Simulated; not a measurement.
# Pa2Ge (antifluorite): the equilibrium volume

Aim: the volume at which the pressure of Pa2Ge (antifluorite) vanishes. The cell was built by placing the elements on the sites of a structure type; the runs don't test whether it is the stable form.

Method: DFT PBE, scalar-relativistic, plane waves, PAW.

## (1) Starting point

The structure is cubic, space group Fm-3m (No. 225). The conventional cell has a = 6.953 Å, b = 6.953 Å, c = 6.953 Å, α = 90.00°, β = 90.00°, γ = 90.00°. Pa (site symmetry -43m) has 4 Ge at 3.01 Å as nearest neighbours. Around Ge (site symmetry m-3m) lie 8 Pa at 3.01 Å.

Structure file:

```cif
data_structure
_symmetry_space_group_name_H-M 'Fm-3m'
_symmetry_Int_Tables_number 225
_cell_length_a 6.9533
_cell_length_b 6.9533
_cell_length_c 6.9533
_cell_angle_alpha 90.000
_cell_angle_beta 90.000
_cell_angle_gamma 90.000
_cell_volume 336.18
loop_
_atom_site_label
_atom_site_type_symbol
_atom_site_symmetry_multiplicity
_atom_site_Wyckoff_symbol
_atom_site_fract_x
_atom_site_fract_y
_atom_site_fract_z
_atom_site_occupancy
Pa1 Pa 8 c 0.25000 0.75000 0.75000 1
Ge1 Ge 4 a 0.00000 0.00000 0.00000 1
```

Starting moments: Pa 2.00 μB.

## (2) The first run (PBE, 6×6×6 mesh)

Contents of input.yaml:

```yaml
crystal:
  lattice:
    - [0.0, 3.4766444954, 3.4766444954]
    - [3.4766444954, 0.0, 3.4766444954]
    - [3.4766444954, 3.4766444954, 0.0]
  atoms:
    - { symbol: Pa, position: [0.25, 0.25, 0.25], spin: 2.0 }
    - { symbol: Pa, position: [0.75, 0.75, 0.75], spin: 2.0 }
    - { symbol: Ge, position: [0.0, 0.0, 0.0] }
basis:
  ecutwfc: 420
  ecutrho_ratio: 4
kpoints:
  mp_grid: { grid: [6, 6, 6] }
hamiltonian:
  xc: pbe
scf:
  occupations: { method: gaussian, width: 0.05 }
output:
  forces: true
  stress: true
  eigenvalues: true
  populations: true
magnetization:
  spin_polarized: true
```

Command:

```console
$ dft run input.yaml --threads 2 --pin off --max-ram 3072MiB --backend cpu --events-out ev --progress --plain --runs-dir out
```

The program printed, cut to the lines that bear on the results:

```text
Warning: RAYON_NUM_THREADS=2 ignored (pool sized by the plan → 2); use --threads N
Pa: projections on atomic orbitals take those of the free atom [Xe 4f14 5d10] 5f2 6s2 6p6 6d1 7s2, of charge +0.00 (hamiltonian.pseudopotentials.projection_atoms); the dataset's partial waves leave at most 6.5e-5 of an orbital's norm unspanned inside its sphere
band count auto-derived: 38 (N_el = 40.0; filled up to band 20; 27 by the electrons, moments and atoms)
[...]
Pseudopotentials: kind: paw
Pseudopotential: Pa, paw, valence charge 13, recommended cutoff 420 eV (normal), Pa.paw
Pseudopotential: Ge, paw, valence charge 14, recommended cutoff 420 eV (normal), Ge.paw
Functional definition: PBE
[...]
Crystal: 3 atoms, lattice volume = 84.045 Å³
Basis set: ecut = 420 eV, 1639 PW (Γ), exchange–correlation on 72×72×72 points (8 copies of the dense FFT grid, shifted against one another)
Bands: 38, of which v1, the nominal top of the filled ones, is band 20 counted from 1 (19 counted from 0)
Symmetry: 48 space group operations
Space group: Fm-3m (ITA 225), of the structure as read, at distance tolerance 4.4e-5 Å
Magnetic group: BNS 225.116 (UNI 1618), of the structure as read, at distance tolerance 4.4e-5 Å
k-points: 16 of 216
[...]
Starting moments: Σ|m| = 4 μB on 2 of 3 sites
[...]
SCF iter   1: F=—  HF=-31590.486703 eV  |F-HF|=—  |Δ(HF+E_count)|=         —  Δρ=3.97e-2 (↑3.97e-2 ↓1.71e-2)  dr2=1.70e0  dr2_m=4.78e-1  M=2.410 μB ∫|m|=2.432 μB  β_m=0.30  ethr=3.10e-3  ⟨swp⟩=5.7  Hψ=4622  notcnv=0  defer=2
[...]
spin=Collinear: Kerker preconditioning applied to the charge; magnetization (m = ρ↑ − ρ↓) channel mixes plain (no charge-response kernel on spin).
[...]
SCF iter  21: F=-31590.013015 eV  HF=-31590.013015 eV  |F-HF|=1.09e-11  |Δ(HF+E_count)|=  2.33e-10  Δρ=1.87e-7 (↑1.04e-7 ↓1.87e-7)  dr2=7.33e-11  dr2_m=6.53e-12  M=2.263 μB ∫|m|=2.303 μB  ethr=1.73e-12  ⟨swp⟩=6.8  Hψ=5019  notcnv=0
[...]
SCF converged after 21 iterations
Magnetization: 2.2630 μB (21.1315 up, 18.8685 down)
Absolute magnetization: 2.3037 μB (∫|ρ↑−ρ↓|, with the PAW one-centre terms)
Spin contamination: 0.0121 ħ² per cell (⟨S²⟩ above its minimum at these occupations)
Per-site moments (μB) at R_I (Å): [(0.7929972857855275, 1.241980761839289), (0.7929972857855272, 1.241980761839289), (-0.005854017510676331, 1.241980761839289)]
Free energy (F): -31590.013015 eV
[...]
E sigma→0 (E₀):  -31590.006831 eV
Entropy (-TS):   -0.012368 eV (-4.123 meV/atom)
Fermi energy:    14.120239 eV
[...]
--- Forces (eV/Å), atoms counted from 1 ---
  atom   1  Pa     0.00000000    -0.00000000     0.00000000
  atom   2  Pa     0.00000000     0.00000000    -0.00000000
  atom   3  Ge    -0.00000000     0.00000000    -0.00000000
[...]
--- Stress (GPa, compression-positive) ---
       -5.332016      -0.000000      -0.000000
        0.000000      -5.332016       0.000000
       -0.000000       0.000000      -5.332016
  P = ⅓ Tr σ = -5.3320 GPa (-53.320 kbar)
--- Band table (eV; the first three rows and the last of 32) ---
[...]
--- Löwdin populations: 3 sites ---
  site symbol       q [e]    m [muB]
     0     Pa     13.0695     1.1555
     1     Pa     13.0695     1.1555
     2     Ge     13.7986    -0.0534
  spilling = 0.001561 (of n_electrons = 40.000000)
```

It took 14 s on 2 threads of Intel Xeon Platinum 8375C at 2.90GHz (Ice Lake), shared host; peak memory 0.51 GiB.

Read off: volume 28.015 Å³/atom, pressure -5.33 GPa, metallic, moments in the atoms' spheres Pa 0.79 μB.

## (3) Stepping to 27.019 Å³/atom (PBE, 6×6×6 mesh)

Contents of input.yaml:

```yaml
crystal:
  lattice:
    - [0.0, 3.4349520092, 3.4349520092]
    - [3.4349520092, 0.0, 3.4349520092]
    - [3.4349520092, 3.4349520092, 0.0]
  atoms:
    - { symbol: Pa, position: [0.25, 0.25, 0.25], spin: 0.87 }
    - { symbol: Pa, position: [0.75, 0.75, 0.75], spin: 0.87 }
    - { symbol: Ge, position: [0.0, 0.0, 0.0] }
basis:
  ecutwfc: 420
  ecutrho_ratio: 4
kpoints:
  mp_grid: { grid: [6, 6, 6] }
hamiltonian:
  xc: pbe
scf:
  occupations: { method: gaussian, width: 0.05 }
output:
  forces: true
  stress: true
  eigenvalues: true
  populations: true
magnetization:
  spin_polarized: true
```

Command:

```console
$ dft run input.yaml --threads 2 --pin off --max-ram 3072MiB --backend cpu --events-out ev --progress --plain --runs-dir out
```

The program printed, cut to the lines that bear on the results:

```text
Warning: where an SCF of this run starts from atoms to list the orders of its open shells, Pa (sites 0, 1, from 0) starts with 1.24 μB on its 5f shell, in the place of the 0.87 μB that the deck gives it: an open f shell starts with all that it can hold by Hund's first rule. To start from [...]
Warning: RAYON_NUM_THREADS=2 ignored (pool sized by the plan → 2); use --threads N
Pa: projections on atomic orbitals take those of the free atom [Xe 4f14 5d10] 5f2 6s2 6p6 6d1 7s2, of charge +0.00 (hamiltonian.pseudopotentials.projection_atoms); the dataset's partial waves leave at most 6.5e-5 of an orbital's norm unspanned inside its sphere
band count auto-derived: 38 (N_el = 40.0; filled up to band 20; 26 by the electrons, moments and atoms)
[...]
[... 4 set-up lines as earlier in the session ...]
[...]
Crystal: 3 atoms, lattice volume = 81.057 Å³
[...]
Magnetization: 1.0850 μB (20.5425 up, 19.4575 down)
Absolute magnetization: 1.1132 μB (∫|ρ↑−ρ↓|, with the PAW one-centre terms)
Spin contamination: 0.0073 ħ² per cell (⟨S²⟩ above its minimum at these occupations)
Per-site moments (μB) at R_I (Å): [(0.3646595852491166, 1.2270867265583845), (0.3646595852491167, 1.2270867265583845), (-0.0040650714579478185, 1.2270867265583845)]
Free energy (F): -31590.107486 eV
[...]
E sigma→0 (E₀):  -31590.104234 eV
Entropy (-TS):   -0.006503 eV (-2.168 meV/atom)
Fermi energy:    14.695837 eV
[...]
--- Forces (eV/Å), atoms counted from 1 ---
  atom   1  Pa     0.00000000     0.00000000     0.00000000
  atom   2  Pa     0.00000000    -0.00000000    -0.00000000
  atom   3  Ge    -0.00000000     0.00000000    -0.00000000
[...]
--- Stress (GPa, compression-positive) ---
       -3.751530       0.000000       0.000000
        0.000000      -3.751530      -0.000000
       -0.000000      -0.000000      -3.751530
  P = ⅓ Tr σ = -3.7515 GPa (-37.515 kbar)
--- Band table (eV; the first three rows and the last of 32) ---
[...]
--- Löwdin populations: 3 sites ---
  site symbol       q [e]    m [muB]
     0     Pa     13.1005     0.5555
     1     Pa     13.1005     0.5555
     2     Ge     13.7351    -0.0287
  spilling = 0.001597 (of n_electrons = 40.000000)
```

Wall time 5.5 s (2 threads of Intel Xeon Platinum 8375C at 2.90GHz (Ice Lake), shared host); peak memory 0.5 GiB.

In short: volume 27.019 Å³/atom, pressure -3.75 GPa, no gap, moments in the atoms' spheres Pa 0.36 μB.

## (4) Volume 25.668 Å³/atom (PBE, 6×6×6 mesh)

Contents of input.yaml:

```yaml
crystal:
  lattice:
    - [0.0, 3.3767212343, 3.3767212343]
    - [3.3767212343, 0.0, 3.3767212343]
    - [3.3767212343, 3.3767212343, 0.0]
  atoms:
    - { symbol: Pa, position: [0.25, 0.25, 0.25], spin: 0.4 }
    - { symbol: Pa, position: [0.75, 0.75, 0.75], spin: 0.4 }
    - { symbol: Ge, position: [0.0, 0.0, 0.0] }
basis:
  ecutwfc: 420
  ecutrho_ratio: 4
kpoints:
  mp_grid: { grid: [6, 6, 6] }
hamiltonian:
  xc: pbe
scf:
  occupations: { method: gaussian, width: 0.05 }
output:
  forces: true
  stress: true
  eigenvalues: true
  populations: true
magnetization:
  spin_polarized: true
```

Command:

```console
$ dft run input.yaml --threads 2 --pin off --max-ram 3072MiB --backend cpu --events-out ev --progress --plain --runs-dir out
```

The program printed, cut to the lines that bear on the results:

```text
Warning: where an SCF of this run starts from atoms to list the orders of its open shells, Pa (sites 0, 1, from 0) starts with 1.24 μB on its 5f shell, in the place of the 0.40 μB that the deck gives it: an open f shell starts with all that it can hold by Hund's first rule. To start from [...]
Warning: RAYON_NUM_THREADS=2 ignored (pool sized by the plan → 2); use --threads N
Pa: projections on atomic orbitals take those of the free atom [Xe 4f14 5d10] 5f2 6s2 6p6 6d1 7s2, of charge +0.00 (hamiltonian.pseudopotentials.projection_atoms); the dataset's partial waves leave at most 6.5e-5 of an orbital's norm unspanned inside its sphere
band count auto-derived: 38 (N_el = 40.0; filled up to band 20; 25 by the electrons, moments and atoms)
[...]
[... 4 set-up lines as earlier in the session ...]
[...]
Crystal: 3 atoms, lattice volume = 77.004 Å³
[...]
Magnetization: 0.9533 μB (20.4766 up, 19.5234 down)
Absolute magnetization: 0.9729 μB (∫|ρ↑−ρ↓|, with the PAW one-centre terms)
Spin contamination: 0.0053 ħ² per cell (⟨S²⟩ above its minimum at these occupations)
Per-site moments (μB) at R_I (Å): [(0.31043988240631776, 1.2062846277908854), (0.3104398824063175, 1.206284627790885), (0.00030799900606147493, 1.206284627790885)]
Free energy (F): -31590.151928 eV
[...]
E sigma→0 (E₀):  -31590.147869 eV
Entropy (-TS):   -0.008118 eV (-2.706 meV/atom)
Fermi energy:    15.592669 eV
[...]
--- Forces (eV/Å), atoms counted from 1 ---
  atom   1  Pa     0.00000000     0.00000000    -0.00000000
  atom   2  Pa    -0.00000000     0.00000000     0.00000000
  atom   3  Ge     0.00000000    -0.00000000    -0.00000000
[...]
--- Stress (GPa, compression-positive) ---
        0.393446      -0.000000      -0.000000
       -0.000000       0.393446       0.000000
       -0.000000       0.000000       0.393446
  P = ⅓ Tr σ = 0.3934 GPa (3.934 kbar)
--- Band table (eV; the first three rows and the last of 32) ---
[...]
--- Löwdin populations: 3 sites ---
  site symbol       q [e]    m [muB]
     0     Pa     13.1357     0.4857
     1     Pa     13.1357     0.4857
     2     Ge     13.6616    -0.0208
  spilling = 0.001672 (of n_electrons = 40.000000)
```

Wall time 5.7 s (2 threads of Intel Xeon Platinum 8375C at 2.90GHz (Ice Lake), shared host); peak memory 0.48 GiB.

In short: volume 25.668 Å³/atom, pressure 0.39 GPa, a metal on this mesh, moments in the atoms' spheres Pa 0.31 μB.

## (5) The same volume on the fine mesh

Contents of input.yaml:

```yaml
crystal:
  lattice:
    - [0.0, 3.3767212343, 3.3767212343]
    - [3.3767212343, 0.0, 3.3767212343]
    - [3.3767212343, 3.3767212343, 0.0]
  atoms:
    - { symbol: Pa, position: [0.25, 0.25, 0.25], spin: 0.34 }
    - { symbol: Pa, position: [0.75, 0.75, 0.75], spin: 0.34 }
    - { symbol: Ge, position: [0.0, 0.0, 0.0] }
basis:
  ecutwfc: 420
  ecutrho_ratio: 4
kpoints:
  mp_grid: { grid: [10, 10, 10] }
hamiltonian:
  xc: pbe
scf:
  occupations: { method: gaussian, width: 0.05 }
  lower_state_search: "off"
output:
  forces: true
  stress: true
  eigenvalues: true
  populations: true
magnetization:
  spin_polarized: true
checkpoint:
  read: start.run
  write: ck
  compress: false
  write_wavefunctions: false
  write_every: 100000
```

It reads its starting density from start.run, saved by an earlier run on this cell.

Command:

```console
$ dft run input.yaml --threads 2 --pin off --max-ram 3072MiB --backend cpu --events-out ev --progress --plain --runs-dir out
```

The program printed, cut to the lines that bear on the results:

```text
Warning: checkpoint.read: spin seed differs: saved e01ae8d0e457…, current bfe324875a9e…; the loaded state replaces the seed-built initial guess (but the starting_ns of a DFT+U solve that opens without the state's occupation matrices), so the run may converge into the producing seed's [...]
Warning: RAYON_NUM_THREADS=2 ignored (pool sized by the plan → 2); use --threads N
Pa: projections on atomic orbitals take those of the free atom [Xe 4f14 5d10] 5f2 6s2 6p6 6d1 7s2, of charge +0.00 (hamiltonian.pseudopotentials.projection_atoms); the dataset's partial waves leave at most 6.5e-5 of an orbital's norm unspanned inside its sphere
band count auto-derived: 38 (N_el = 40.0; filled up to band 20; 25 by the electrons, moments and atoms)
[...]
[... 4 set-up lines as earlier in the session ...]
[...]
Crystal: 3 atoms, lattice volume = 77.004 Å³
[...]
Magnetization: 0.1411 μB (20.0705 up, 19.9295 down)
Absolute magnetization: 0.1435 μB (∫|ρ↑−ρ↓|, with the PAW one-centre terms)
Spin contamination: 0.0004 ħ² per cell (⟨S²⟩ above its minimum at these occupations)
Per-site moments (μB) at R_I (Å): [(0.0453926959609876, 1.2062846277908854), (0.04539269596098742, 1.206284627790885), (0.00044756312804041345, 1.206284627790885)]
Free energy (F): -31590.150140 eV
[...]
E sigma→0 (E₀):  -31590.144737 eV
Entropy (-TS):   -0.010805 eV (-3.602 meV/atom)
Fermi energy:    15.584156 eV
[...]
--- Forces (eV/Å), atoms counted from 1 ---
  atom   1  Pa     0.00000000    -0.00000000    -0.00000000
  atom   2  Pa    -0.00000000     0.00000000     0.00000000
  atom   3  Ge     0.00000000    -0.00000000    -0.00000000
[...]
--- Stress (GPa, compression-positive) ---
        0.229561      -0.000000      -0.000000
        0.000000       0.229561       0.000000
       -0.000000       0.000000       0.229561
  P = ⅓ Tr σ = 0.2296 GPa (2.296 kbar)
--- Band table (eV; the first three rows and the last of 94) ---
[...]
--- Löwdin populations: 3 sites ---
  site symbol       q [e]    m [muB]
     0     Pa     13.1373     0.0717
     1     Pa     13.1373     0.0717
     2     Ge     13.6583    -0.0027
  spilling = 0.001679 (of n_electrons = 40.000000)
```

Wall time 15 s (2 threads of Intel Xeon Platinum 8375C at 2.90GHz (Ice Lake), shared host); peak memory 0.55 GiB.


## (6) Volume 25.771 Å³/atom

Contents of input.yaml:

```yaml
crystal:
  lattice:
    - [0.0, 3.3812175395, 3.3812175395]
    - [3.3812175395, 0.0, 3.3812175395]
    - [3.3812175395, 3.3812175395, 0.0]
  atoms:
    - { symbol: Pa, position: [0.25, 0.25, 0.25], spin: 0.05 }
    - { symbol: Pa, position: [0.75, 0.75, 0.75], spin: 0.05 }
    - { symbol: Ge, position: [0.0, 0.0, 0.0] }
basis:
  ecutwfc: 420
  ecutrho_ratio: 4
kpoints:
  mp_grid: { grid: [10, 10, 10] }
hamiltonian:
  xc: pbe
scf:
  occupations: { method: gaussian, width: 0.05 }
output:
  forces: true
  stress: true
  eigenvalues: true
  populations: true
magnetization:
  spin_polarized: true
```

Command:

```console
$ dft run input.yaml --threads 2 --pin off --max-ram 3072MiB --backend cpu --events-out ev --progress --plain --runs-dir out
```

The program printed, cut to the lines that bear on the results:

```text
Warning: where an SCF of this run starts from atoms to list the orders of its open shells, Pa (sites 0, 1, from 0) starts with 1.24 μB on its 5f shell, in the place of the 0.05 μB that the deck gives it: an open f shell starts with all that it can hold by Hund's first rule. To start from [...]
Warning: RAYON_NUM_THREADS=2 ignored (pool sized by the plan → 2); use --threads N
Pa: projections on atomic orbitals take those of the free atom [Xe 4f14 5d10] 5f2 6s2 6p6 6d1 7s2, of charge +0.00 (hamiltonian.pseudopotentials.projection_atoms); the dataset's partial waves leave at most 6.5e-5 of an orbital's norm unspanned inside its sphere
band count auto-derived: 38 (N_el = 40.0; filled up to band 20; 25 by the electrons, moments and atoms)
[...]
[... 4 set-up lines as earlier in the session ...]
[...]
Crystal: 3 atoms, lattice volume = 77.312 Å³
[...]
Magnetization: 0.1552 μB (20.0776 up, 19.9224 down)
Absolute magnetization: 0.1579 μB (∫|ρ↑−ρ↓|, with the PAW one-centre terms)
Spin contamination: 0.0004 ħ² per cell (⟨S²⟩ above its minimum at these occupations)
Per-site moments (μB) at R_I (Å): [(0.05007130558605158, 1.207890867533012), (0.05007130558605161, 1.2078908675330118), (0.00046069308262177387, 1.2078908675330118)]
Free energy (F): -31590.150235 eV
[...]
E sigma→0 (E₀):  -31590.144820 eV
Entropy (-TS):   -0.010831 eV (-3.610 meV/atom)
Fermi energy:    15.512846 eV
[...]
--- Forces (eV/Å), atoms counted from 1 ---
  atom   1  Pa    -0.00000000     0.00000000    -0.00000000
  atom   2  Pa     0.00000000    -0.00000000    -0.00000000
  atom   3  Ge    -0.00000000     0.00000000     0.00000000
[...]
--- Stress (GPa, compression-positive) ---
       -0.120663       0.000000      -0.000000
        0.000000      -0.120663      -0.000000
        0.000000      -0.000000      -0.120663
  P = ⅓ Tr σ = -0.1207 GPa (-1.207 kbar)
--- Band table (eV; the first three rows and the last of 94) ---
[...]
--- Löwdin populations: 3 sites ---
  site symbol       q [e]    m [muB]
     0     Pa     13.1346     0.0789
     1     Pa     13.1346     0.0789
     2     Ge     13.6639    -0.0030
  spilling = 0.001673 (of n_electrons = 40.000000)
```

Wall time 23 s (2 threads of Intel Xeon Platinum 8375C at 2.90GHz (Ice Lake), shared host); peak memory 0.57 GiB.

In short: volume 25.771 Å³/atom, pressure -0.12 GPa, no gap, moments in the atoms' spheres Pa 0.05 μB.

## (7) The volume search in one table

```
step  level      mesh  relaxed  volume (Å³/atom)  pressure (GPa)
   2    PBE     6×6×6  nothing            28.015           -5.33
   3    PBE     6×6×6  nothing            27.019           -3.75
   4    PBE     6×6×6  nothing            25.668            0.39
   5    PBE  10×10×10  nothing            25.668            0.23
   6    PBE  10×10×10  nothing            25.771           -0.12
```

How the cell compares, before and after:

| cell as typed | before | after | change |
| --- | --- | --- | --- |
| a (Å) | 4.917 | 4.782 | -2.7 % |
| b (Å) | 4.917 | 4.782 | -2.7 % |
| c (Å) | 4.917 | 4.782 | -2.7 % |
| volume (Å³/atom) | 28.015 | 25.771 | -8.0 % |
| shortest distance (Å) | 3.011 | 2.928 | -2.7 % |
| space group | Fm-3m | Fm-3m | same |

## (8) What came out

| quantity | value |
| --- | --- |
| volume | 25.771 Å³/atom |
| pressure | -0.12 GPa |
| conventional cell | a = 6.762 Å, b = 6.762 Å, c = 6.762 Å, α = 90.00°, β = 90.00°, γ = 90.00° |
| gap on the mesh | none (metal) |
| spin moments in spheres | Pa 0.05 μB |

Over the 5 runs shown the cell moved from 28.01 to 25.77 Å³/atom, a change of -8.0 %, where the pressure is zero within 0.12 GPa. No spin–orbit coupling, a notable omission for heavy elements.
